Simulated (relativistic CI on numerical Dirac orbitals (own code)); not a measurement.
# Cm⁶⁸⁺: one ion under different settings

Aim: see what numerical and physical settings do to the SCF, the total energy and the lowest levels of Cm⁶⁸⁺.

Method: Dirac-Coulomb-Breit CI, KLI orbitals optimised for each configuration, model QED (radiative potential, 1s self-energy scaled to tabulated hydrogen-like ionisation energies), numerical settings as typed. Code: relativistic CI on numerical Dirac orbitals (own code) version 3.

### 1 What is computed

| Property | Result |
| --- | --- |
| ion | Cm⁶⁸⁺ (Cm LXIX) |
| nuclear charge | 96 |
| electrons | 28 |
| isotope | A = 247 |

### 2 The usual input

Settings of the run:

```ini
atom Cm  Z=96  charge=68  electrons=28
nucleus A=247  rms_radius_fm=5.8153
hamiltonian dirac-coulomb  breit=on  qed=on  c_scale=1
orbitals kli  potential=per-configuration
slater_scale 1
correlation none
mixing on
grid step=0.0125 r_max=2.2
scf mixing=0.4 start=green max_iterations=150 tolerance=2e-08 node_fill=0.05
configurations
  [Ar] 3d10
  [Ar] 3d9 4s
  [Ar] 3d9 4p
end
```

Launch:

```bash
$ python run_levels.py task.json out
```

One command runs all members of the session, one after another, from task.json.

From the run's result record (rounded, not every field):

```text
{
  "status": "converged",
  "levels [i, E_cm, J2, conf, term, w_term, w_jj]": [
    [0, 0, 0, "3d10", "1S", 1, 1],
    [1, 23826994, 6, "3d9 4s", "3D", 1, 1],
    [2, 23850730, 4, "3d9 4s", "1D", 0.5905, 0.9999],
    [3, 25091369, 4, "3d9 4p", "3P*", 0.4942, 0.9998],
    [4, 25099332, 6, "3d9 4p", "3F*", 0.449, 1],
    [5, 25691957, 2, "3d9 4s", "3D", 1, 1],
    [6, 25704478, 4, "3d9 4s", "3D", 0.5905, 0.9999],
    [7, 26949313, 4, "3d9 4p", "3F*", 0.7555, 0.9998],
    [8, 26994555, 2, "3d9 4p", "3D*", 0.499, 0.9996],
    [9, 28418081, 8, "3d9 4p", "3F*", 1, 1],
    [10, 28443670, 4, "3d9 4p", "1D*", 0.4771, 0.9996],
    [11, 28461354, 2, "3d9 4p", "1P*", 0.606, 0.9992],
    [12, 28477832, 6, "3d9 4p", "3D*", 0.7143, 1],
    [13, 30252047, 0, "3d9 4p", "3P*", 1, 1],
    "... 3 more rows left out ..."
  ],
  "total_energy [Ha]": -26961.748952,
  "n_levels_all": 17,
  "overlap": 1.16002e-11,
  "scf_iterations": [10, 10, 10],
  "orbital_energies [Ha]": {"1s": -4884.99, "2s": -1062.78, "2p1/2": -1033.98, "2p3/2": -859.15, "3s": -387.829, "3p1/2": -375.036, "3p3/2": -332.248, "3d3/2": -312.921, "3d5/2": -304.262},
  "configurations [conf, odd, states, E_av_Ha, breit_Ha, qed_Ha]": [
    ["3d10", 0, 1, -27032.96459, 40.43, 30.78],
    ["3d9 4s", 0, 20, -26920.97922, 40.27, 30.96],
    ["3d9 4p", 1, 60, -26904.95323, 40.3, 30.82]
  ],
  "scf_steps of the first configuration [iteration, E_Ha, residual, outer_eigenvalue_Ha]": [
    [1, -26825.65463, 8.14, -438.1],
    [2, -26964.9739, 4.72, -378.1],
    [3, -27032.64847, 0.205, -303.7],
    [4, -27032.93073, 0.106, -305.6],
    [5, -27032.96461, 0.00066, -304.3],
    [6, -27032.9646, 0.000258, -304.3],
    [7, -27032.96459, 9.95e-06, -304.3],
    [8, -27032.96459, 9.05e-08, -304.3],
    [9, -27032.96459, 6.1e-08, -304.3],
    [10, -27032.96459, 1.58e-10, -304.3]
  ]
}
```

Wall time 0.16 s (1 thread, shared host).

### 3 Node fill 0.01

Changes to the settings of step 2:

```diff
@@ -8,3 +8,3 @@
 grid step=0.0125 r_max=2.2
-scf mixing=0.4 start=green max_iterations=150 tolerance=2e-08 node_fill=0.05
+scf mixing=0.4 start=green max_iterations=150 tolerance=2e-08 node_fill=0.01
 configurations
```

Main fields:

```text
{
  "status": "converged",
  "levels [i, E_cm, J2, conf, term, w_term]": [
    [0, 0, 0, "3d10", "1S", 1],
    [1, 23827288, 6, "3d9 4s", "3D", 1],
    [2, 23851029, 4, "3d9 4s", "1D", 0.5905],
    [3, 25091738, 4, "3d9 4p", "3P*", 0.4942],
    [4, 25099701, 6, "3d9 4p", "3F*", 0.449],
    [5, 25692026, 2, "3d9 4s", "3D", 1],
    [6, 25704549, 4, "3d9 4s", "3D", 0.5905],
    [7, 26949454, 4, "3d9 4p", "3F*", 0.7555],
    "... 9 more rows left out ..."
  ],
  "total_energy [Ha]": -26961.738934,
  "n_levels_all": 17,
  "overlap": 1.15926e-11,
  "scf_iterations": [10, 10, 10],
  "orbital_energies [Ha]": {"1s": -4885.48, "2s": -1062.99, "2p1/2": -1034.23, "2p3/2": -859.358, "3s": -387.886, "3p1/2": -375.106, "3p3/2": -332.301, "3d3/2": -312.988, "3d5/2": -304.323},
  "configurations [conf, odd, states, E_av_Ha, breit_Ha, qed_Ha]": [
    ["3d10", 0, 1, -27032.96455, 40.44, 30.79],
    ["3d9 4s", 0, 20, -26920.97874, 40.28, 30.96],
    ["3d9 4p", 1, 60, -26904.95279, 40.31, 30.83]
  ],
  "scf_steps of the first configuration [iteration, E_Ha, residual, outer_eigenvalue_Ha]": [
    [1, -26825.65463, 8.13, -438.1],
    [2, -26964.87023, 4.71, -378.1],
    [3, -27032.666, 0.205, -303.8],
    [4, -27032.92325, 0.107, -305.7],
    [5, -27032.96453, 0.000788, -304.3],
    [6, -27032.96454, 0.000244, -304.3],
    [7, -27032.96455, 1.12e-05, -304.3],
    [8, -27032.96455, 7.29e-08, -304.3],
    [9, -27032.96455, 6.15e-08, -304.3],
    [10, -27032.96455, 1.72e-10, -304.3]
  ]
}
```

It took 0.16 s on 1 thread, shared host.

### 4 Node fill 0.5

Changes to the settings of step 3:

```diff
@@ -8,3 +8,3 @@
 grid step=0.0125 r_max=2.2
-scf mixing=0.4 start=green max_iterations=150 tolerance=2e-08 node_fill=0.01
+scf mixing=0.4 start=green max_iterations=150 tolerance=2e-08 node_fill=0.5
 configurations
```

Main fields:

```text
{
  "status": "converged",
  "levels [i, E_cm, J2, conf, term, w_term]": [
    [0, 0, 0, "3d10", "1S", 1],
    [1, 23825071, 6, "3d9 4s", "3D", 1],
    [2, 23848757, 4, "3d9 4s", "1D", 0.5905],
    [3, 25088758, 4, "3d9 4p", "3P*", 0.4941],
    [4, 25096712, 6, "3d9 4p", "3F*", 0.449],
    [5, 25691933, 2, "3d9 4s", "3D", 1],
    [6, 25704439, 4, "3d9 4s", "3D", 0.5905],
    [7, 26948631, 4, "3d9 4p", "3F*", 0.7554],
    "... 9 more rows left out ..."
  ],
  "total_energy [Ha]": -26961.814845,
  "n_levels_all": 17,
  "overlap": 1.15668e-11,
  "scf_iterations": [10, 10, 10],
  "orbital_energies [Ha]": {"1s": -4880.71, "2s": -1060.87, "2p1/2": -1031.73, "2p3/2": -857.309, "3s": -387.252, "3p1/2": -374.353, "3p3/2": -331.708, "3d3/2": -312.274, "3d5/2": -303.668},
  "configurations [conf, odd, states, E_av_Ha, breit_Ha, qed_Ha]": [
    ["3d10", 0, 1, -27032.94248, 40.36, 30.77],
    ["3d9 4s", 0, 20, -26920.95832, 40.2, 30.94],
    ["3d9 4p", 1, 60, -26904.93221, 40.23, 30.8]
  ],
  "scf_steps of the first configuration [iteration, E_Ha, residual, outer_eigenvalue_Ha]": [
    [1, -26825.65463, 8.21, -438.1],
    [2, -26965.89412, 4.76, -377.8],
    [3, -27032.4707, 0.209, -303.1],
    [4, -27032.96154, 0.11, -305.1],
    [5, -27032.94295, 0.000844, -303.7],
    [6, -27032.94261, 0.000252, -303.7],
    [7, -27032.94248, 1.22e-05, -303.7],
    [8, -27032.94248, 4.6e-08, -303.7],
    [9, -27032.94248, 8.16e-08, -303.7],
    [10, -27032.94248, 2.54e-10, -303.7]
  ]
}
```

Wall time 0.16 s (1 thread, shared host).

### 5 QED terms off, Slater scale 0.5, node fill 0

Settings of the run:

```ini
atom Cm  Z=96  charge=68  electrons=28
nucleus A=247  rms_radius_fm=5.8153
hamiltonian dirac-coulomb  breit=on  qed=off  c_scale=1
orbitals kli  potential=per-configuration
slater_scale 0.5
correlation none
mixing on
grid step=0.0125 r_max=2.2
scf mixing=0.4 start=green max_iterations=150 tolerance=2e-08 node_fill=0
configurations
  [Ar] 3d10
  [Ar] 3d9 4s
  [Ar] 3d9 4p
end
```

Main fields:

```text
{
  "status": "converged",
  "levels [i, E_cm, J2, conf, term, w_term]": [
    [0, 0, 0, "3d10", "1S", 1],
    [1, 23795380, 6, "3d9 4s", "3D", 1],
    [2, 23808094, 4, "3d9 4s", "1D", 0.5952],
    [3, 25096373, 4, "3d9 4p", "3P*", 0.4872],
    [4, 25097863, 6, "3d9 4p", "3F*", 0.4468],
    [5, 25654712, 2, "3d9 4s", "3D", 1],
    [6, 25659828, 4, "3d9 4s", "3D", 0.5952],
    [7, 26948424, 4, "3d9 4p", "3F*", 0.7511],
    "... 9 more rows left out ..."
  ],
  "total_energy [Ha]": -26992.522849,
  "n_levels_all": 17,
  "overlap": 1.15941e-11,
  "scf_iterations": [10, 10, 10],
  "orbital_energies [Ha]": {"1s": -4885.61, "2s": -1063.05, "2p1/2": -1034.3, "2p3/2": -859.411, "3s": -387.901, "3p1/2": -375.124, "3p3/2": -332.315, "3d3/2": -313.005, "3d5/2": -304.338},
  "configurations [conf, odd, states, E_av_Ha, breit_Ha, qed_Ha]": [
    ["3d10", 0, 1, -27032.96445, 40.44, 0],
    ["3d9 4s", 0, 20, -26920.97852, 40.28, 0],
    ["3d9 4p", 1, 60, -26904.95258, 40.31, 0]
  ],
  "scf_steps of the first configuration [iteration, E_Ha, residual, outer_eigenvalue_Ha]": [
    [1, -26825.65463, 8.13, -438.1],
    [2, -26964.84358, 4.71, -378.1],
    [3, -27032.6704, 0.205, -303.8],
    [4, -27032.9216, 0.107, -305.7],
    [5, -27032.96442, 0.000785, -304.3],
    [6, -27032.96444, 0.000244, -304.3],
    [7, -27032.96445, 1.13e-05, -304.3],
    [8, -27032.96445, 7.25e-08, -304.3],
    [9, -27032.96445, 6.08e-08, -304.3],
    [10, -27032.96445, 1.71e-10, -304.3]
  ]
}
```

It took 0.11 s on 1 thread, shared host.

### 6 Start potential bare, Slater scale 0.5

Settings of the run:

```ini
atom Cm  Z=96  charge=68  electrons=28
nucleus A=247  rms_radius_fm=5.8153
hamiltonian dirac-coulomb  breit=on  qed=on  c_scale=1
orbitals kli  potential=per-configuration
slater_scale 0.5
correlation none
mixing on
grid step=0.0125 r_max=2.2
scf mixing=0.4 start=bare max_iterations=150 tolerance=2e-08 node_fill=0.05
configurations
  [Ar] 3d10
  [Ar] 3d9 4s
  [Ar] 3d9 4p
end
```

Main fields:

```text
{
  "status": "converged",
  "levels [i, E_cm, J2, conf, term, w_term]": [
    [0, 0, 0, "3d10", "1S", 1],
    [1, 23832100, 6, "3d9 4s", "3D", 1],
    [2, 23844810, 4, "3d9 4s", "1D", 0.5953],
    [3, 25102332, 4, "3d9 4p", "3P*", 0.4872],
    [4, 25103823, 6, "3d9 4p", "3F*", 0.4468],
    [5, 25695818, 2, "3d9 4s", "3D", 1],
    [6, 25700934, 4, "3d9 4s", "3D", 0.5953],
    [7, 26958773, 4, "3d9 4p", "3F*", 0.7511],
    "... 9 more rows left out ..."
  ],
  "total_energy [Ha]": -26961.748952,
  "n_levels_all": 17,
  "overlap": 1.15988e-11,
  "scf_iterations": [10, 10, 10],
  "orbital_energies [Ha]": {"1s": -4884.99, "2s": -1062.78, "2p1/2": -1033.98, "2p3/2": -859.15, "3s": -387.829, "3p1/2": -375.036, "3p3/2": -332.248, "3d3/2": -312.921, "3d5/2": -304.262},
  "configurations [conf, odd, states, E_av_Ha, breit_Ha, qed_Ha]": [
    ["3d10", 0, 1, -27032.96459, 40.43, 30.78],
    ["3d9 4s", 0, 20, -26920.97922, 40.27, 30.96],
    ["3d9 4p", 1, 60, -26904.95323, 40.3, 30.82]
  ],
  "scf_steps of the first configuration [iteration, E_Ha, residual, outer_eigenvalue_Ha]": [
    [1, -26776.72771, 10.4, -519.2],
    [2, -26946.83774, 6.23, -425.6],
    [3, -27031.75292, 0.474, -300.9],
    [4, -27032.81248, 0.199, -306.5],
    [5, -27032.96466, 0.0021, -304.3],
    [6, -27032.96461, 0.000524, -304.3],
    [7, -27032.96459, 2.61e-05, -304.3],
    [8, -27032.96459, 3.46e-07, -304.3],
    [9, -27032.96459, 3.14e-08, -304.3],
    [10, -27032.96459, 1.47e-10, -304.3]
  ]
}
```

Wall time 0.16 s (1 thread, shared host).

### 7 The runs side by side

| setting | total energy less usual (Ha) | largest shift of a level among the lowest eight of both runs, same label and place (cm⁻¹) | SCF iterations | time | lowest level | kind of change |
| --- | --- | --- | --- | --- | --- | --- |
| usual | 0 | 0 | 30 | 0.16 s | 3d10 1S0 | - |
| node fill 0.01 | 0.01 | 369 | 30 | 0.16 s | 3d10 1S0 | numerical |
| node fill 0.5 | -0.0659 | 2620 | 30 | 0.16 s | 3d10 1S0 | numerical |
| QED terms off, Slater scale 0.5, node fill 0 | -30.8 | 44700 | 30 | 0.11 s | 3d10 1S0 | model term |
| start potential bare, Slater scale 0.5 | 0 | 11000 | 30 | 0.16 s | 3d10 1S0 | model term |

### 8 What came out

| quantity | value |
| --- | --- |
| lowest level, usual settings | 3d10 1S0 |
| total energy | -26961.7490 Ha |
| first excitation | 2954.17 eV |

In words: Among the runs whose levels can be followed, they move most under «QED terms off, Slater scale 0.5, node fill 0» (model term), by up to 44700 cm⁻¹. Only the listed configurations are in the model.
